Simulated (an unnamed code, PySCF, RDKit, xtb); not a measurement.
**C2H2BF: a search for the lowest isomer**

Given the formula C2H2BF and nothing else, which arrangement of the atoms is the most stable in the gas at 298.15 K, and what are its properties?

The funnel: GFN2-xTB relaxations, single points with a density functional, relaxations at B3LYP/6-31G*, harmonic vibrations, and a last energy at a higher level. All values are calculated.

4 further runs of the same task are left out: 4 set aside as unsound or not needed.

## 1. Possible bonding patterns

All bonding patterns within simple valence rules are listed by program: one Lewis structure each, at most two rings and one unusual centre or charged pair. O–O, O–halogen and N–halogen bonds and N–N–N chains are not drawn. That gives 34 candidates.

c014 [CH]/C=B/F (triplet); c017 C=C=BF; c043 B#CCF; c093 BC#CF; c131 [CH2+][B-]#CF; c144 B=C([CH])F; c145 BC(=[C])F (triplet); c202 [CH]/C=B/F; c207 [B]/C=C/F (triplet); c243 FC1=[C+][BH2-]1; c310 B=C=CF; c318 BC(=[C])F; c388 [CH]/C=B\F (triplet); c413 [B]/C=C\F; c415 FC1=BC1; c438 [C]=CBF; c443 F[C@@H]1B=C1; c553 [C+]#[B-]CF; c567 FB1C=C1; c587 B=C[C]F (triplet); c632 B=C[C]F; c645 B=C([CH])F (triplet); c661 FC1=CB1; c672 F[B-]1=[C+]C1; c718 [CH]/C=B\F; c758 F[B@@H-]1[C+]=C1; c809 [B]C(=C)F; c847 [CH+]=[B-]=CF; c862 [B]C(=C)F (triplet); c863 C#CBF; c935 [B]/C=C/F; c938 F[C@@H]1[BH-]=[C+]1; c941 [B]/C=C\F (triplet); c993 [C]=CBF (triplet).

Candidates are built by distance geometry, with a force field where one applies, in up to four conformers (letters a to d). 10 starts with atoms placed at random are added, to find patterns that the rules miss.

## 2. Cheap relaxation of all starts

All 46 starts are relaxed the same way. One of them, c938a (enumerated, embedded by distance geometry and UFF), in full:

Input file start.xyz:

```xyz
6
c938a
C      0.951220     0.706414    -0.248700
C      0.774287     2.068883    -0.568200
B      0.009444     1.070656    -1.405596
F      2.202500     0.211555    -0.705146
H      0.531180     0.367648     0.703443
H     -0.718107     0.833589    -2.301803
```

Run with:

```sh
$ xtb start.xyz --gfn 2 --opt
```

Output (excerpt; [...] marks lines left out):

```text
* xtb version 6.7.1
[...]
          :  # basis functions                  18          :
[...]
          :  # electrons                        20          :
[...]
          :  Hamiltonian                  GFN2-xTB          :
[...]
          :  net charge                          0          :
          :  unpaired electrons                  0          :
[...]
   *** convergence criteria satisfied after 14 iterations ***
[...]
   *** GEOMETRY OPTIMIZATION CONVERGED AFTER 21 ITERATIONS ***
[...]
   *** convergence criteria satisfied after 3 iterations ***
[...]
         ::                     SUMMARY                     ::
         :::::::::::::::::::::::::::::::::::::::::::::::::::::
         :: total energy             -11.159747045081 Eh    ::
         :: gradient norm              0.000782527458 Eh/a0 ::
         :: HOMO-LUMO gap              1.983450491403 eV    ::
         ::.................................................::
         :: SCC energy               -11.310152695718 Eh    ::
         :: -> isotropic ES            0.027098527238 Eh    ::
         :: -> anisotropic ES          0.001696371012 Eh    ::
         :: -> anisotropic XC         -0.000864181392 Eh    ::
         :: -> dispersion             -0.002227237403 Eh    ::
         :: repulsion energy           0.150405650637 Eh    ::
         :: add. restraining           0.000000000000 Eh    ::
         :: total charge              -0.000000000000 e     ::
         :::::::::::::::::::::::::::::::::::::::::::::::::::::
[...]
        10        2.0000           -0.3730592             -10.1515 (HOMO)
        11                         -0.3001688              -8.1680 (LUMO)
[...]
          | TOTAL ENERGY              -11.159747045081 Eh   |
          | GRADIENT NORM               0.000782527458 Eh/α |
          | HOMO-LUMO GAP               1.983450491403 eV   |
           -------------------------------------------------
[...]
```

## 3. Distinct minima at GFN2-xTB

42 of the 46 relaxations converged; 14 ended on a minimum already found. 28 distinct structures remain, the lowest 22 here:

```csv
label,start,SMILES after,spin,energy (kcal/mol),note
c758a,drawn and random,C#CBF,singlet,0.0,bonds changed
c523,random and drawn,FB1C=C1,singlet,16.0,
c896,random and drawn,C=C=BF,singlet,24.0,
c243a,drawn,BC#CF,singlet,34.1,bonds changed
c661a,drawn,FC1=CB1,singlet,35.8,
c938a,drawn,B=C=CF,singlet,46.4,bonds changed
c438a,drawn,[C]=CBF,singlet,52.5,
c718a,drawn,[CH]/C=B\F,singlet,58.3,
c318a,drawn,FC1=[C+][BH2-]1,singlet,78.7,bonds changed
c580,random,[CH2+][B-]#CF,singlet,84.9,
c632a,drawn,B=C[C]F,singlet,87.9,
c443a,drawn and random,F[C@@H]1B=C1,singlet,89.2,
c415a,drawn,FC1=BC1,singlet,94.9,
c014a,drawn,[CH]/C=B/F,triplet,95.3,
c935a,drawn,[B]/C=C/F,singlet,97.3,
c413a,drawn,[B]/C=C\F,singlet,99.0,
c043a,drawn and random,B#CCF,singlet,100.2,
c809a,drawn,[B]C(=C)F,singlet,102.8,
c885,random,F.[BH+]C#[C-],singlet,106.5,fell apart
c993a,drawn,[C]=CBF,triplet,112.6,
c587a,drawn,B=C[C]F,triplet,120.5,
c941a,drawn,[B]/C=C\F,triplet,121.1,
```

GFN2-xTB has no spin polarisation, so it can't rank spin states and is rough for open shells.

## 4. Single points on the low minima

A choice of the minima (the low ones first, few conformers of a pattern, up to a cap) and the lowest that fell apart get a single point at r2SCAN-D4/def2-SVP on the tight-binding geometry, and one at HF/STO-3G for comparison. The lowest singlets are also tried as triplets at the same geometry (label ending in t). The first, c758a:

Input file input.yaml:

```yaml
crystal:
  periodic: [false, false, false]
  atoms:
    - {symbol: C, position_ang: [0.523770, 0.603985, -1.043880]}
    - {symbol: C, position_ang: [0.182349, -0.141932, -1.926351]}
    - {symbol: B, position_ang: [0.960205, 1.537066, 0.064434]}
    - {symbol: F, position_ang: [0.214889, 2.579235, 0.364498]}
    - {symbol: H, position_ang: [1.945611, 1.379566, 0.684447]}
    - {symbol: H, position_ang: [-0.113297, -0.797300, -2.694263]}
basis:
  gaussian:
    orbitals: def2-SVP
hamiltonian:
  xc: r2scan
  dispersion: d4
scf:
  lower_state_search: "off"
```

Run with:

```sh
$ dft run input.yaml --threads 1 --pin off --max-ram 2610MiB --events-out events.jsonl --progress --plain --runs-dir runs
```

Output (excerpt; [...] marks lines left out):

```text
Warning: RAYON_NUM_THREADS=1 ignored (pool sized by the plan → 1); use --threads N
Functional definition: r2SCAN
  name "r2SCAN"
[...]
734 factors; their error is unknown
[...]
mean field -5491.89412402 eV, -201.8233865181 hartree, gradient 8.9e-6 eV, S^2 0.000000; 0 other end points of the search recorded, 0 dependent functions left out
reference -5491.89413189 eV, -201.8233868074 hartree; 14, 14 occupied and 52, 52 virtual orbitals, 734 factors
Total energy: -5491.91264258 eV, -201.8240670628 hartree
Checks for a lower state left out: stability, starts, cluster_reference, orbital_swaps, neighbouring_geometries, increment
```

Wall time 1.2 s (1 thread of Arm Neoverse V1, shared host).

Relative energies in kcal/mol, each column from its lowest structure that stays in one piece:

```csv
label,SMILES,spin,GFN2-xTB,HF/STO-3G,r2SCAN-D4/def2-SVP
c523,FB1C=C1,singlet,16.0,0.0,0.0
c758a,C#CBF,singlet,0.0,2.3,7.7
c896,C=C=BF,singlet,24.0,46.1,29.7
c896t,C=C=BF,triplet,–,–,59.7
c243a,BC#CF,singlet,34.1,49.7,69.3
c758at,C#CBF,triplet,–,–,107.5
c523t,FB1C=C1,triplet,–,–,109.6
c885,F.[BH+]C#[C-],singlet,106.5,160.9,112.9
```

[end of part 1 of 3]
